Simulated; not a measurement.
# HfTe2H: the cost of one run

Program: an electronic-structure code. Level of theory: DFT PBE+D3(BJ), scalar-relativistic, plane waves, PAW. These are calculated values, not measurements.

4 further runs of the same task are left out: 4 set aside as unsound or not needed.

## (1) The structure to begin with

It takes space group P-3m1 (No. 164, trigonal). The conventional cell has a = 3.905 Å, b = 3.905 Å, c = 32.000 Å, α = 90.00°, β = 90.00°, γ = 120.00°. Hf (site symmetry -3m) is surrounded by 6 Te at 2.88 Å. Te (site symmetry 3m) is surrounded by 3 Hf at 2.88 Å.

Coordinates:

```cif
data_structure
_symmetry_space_group_name_H-M 'P-3m1'
_symmetry_Int_Tables_number 164
_cell_length_a 3.9048
_cell_length_b 3.9048
_cell_length_c 32.0000
_cell_angle_alpha 90.000
_cell_angle_beta 90.000
_cell_angle_gamma 120.000
_cell_volume 422.56
loop_
_atom_site_label
_atom_site_type_symbol
_atom_site_symmetry_multiplicity
_atom_site_Wyckoff_symbol
_atom_site_fract_x
_atom_site_fract_y
_atom_site_fract_z
_atom_site_occupancy
Hf1 Hf 1 b 0.00000 0.00000 0.50000 1
Te1 Te 2 d 0.33333 0.66667 0.55609 1
```

This sheet was relaxed beforehand with the same method; its gap on the mesh is none (metal).

## (2) The grid

Atoms count from 1 in the order of the input.

H is moved over the surface cell at a fixed height above a rigid substrate; the origin of the map has the adsorbate above Te2; the height is held at 3.10 Å.

First coordinate, position of H4 along the first surface vector, from above Te2: 6 values from 0.000 to 0.833, periodic. Second coordinate, position of H4 along the second surface vector, from above Te2: 6 values from 0.000 to 0.833, periodic.

Nothing else is relaxed. Points are written as (first, second).

The two vectors of the plane (Å): (3.905, 0.000, 0.000); (-1.952, 3.382, 0.000).

## (3) Point (0/6, 0/6) of the map's two axes

A dipole layer in the vacuum cancels the field that periodic copies would set up if the slab's two faces differ.

input.yaml reads:

```yaml
crystal:
  lattice:
    - [3.904826177, 0.0, 0.0]
    - [-1.9524130885, 3.3816786666, 0.0]
    - [0.0, 0.0, 20.9899909853]
  atoms:
    - { symbol: Hf, position: [0.0, 0.0, 0.2760837533] }
    - { symbol: Te, position: [0.3333333333, 0.6666666667, 0.3616004881] }
    - { symbol: Te, position: [0.6666666667, 0.3333333333, 0.1905670185] }
    - { symbol: H, position: [0.3333333333, 0.6666666667, 0.5092899274], spin: 1.0 }
basis:
  ecutwfc: 420
kpoints:
  mp_grid: { grid: [9, 9, 1] }
hamiltonian:
  xc: pbe
  pseudopotentials: { kind: paw, paw: { folder: soft_1 } }
  dispersion: d3bj
scf:
  occupations: { method: gaussian, width: 0.1 }
output:
  forces: true
  eigenvalues: true
  populations: true
  write_density: true
  write_potential: true
  elf: true
  volumetric_format: npy
magnetization:
  spin_polarized: true
efield:
  axis: 3
  dipole_correction: true
  ramp_width: 0.04
```

The run is started by

```
dft run input.yaml --threads 1 --pin off --max-ram 3072MiB --backend cpu --events-out ev --progress --plain --runs-dir out
```

What time and memory should one allow on 1 thread of AMD EPYC 7R43 (Zen 3), shared host?

About 33 s, with a peak of 0.59 GiB.
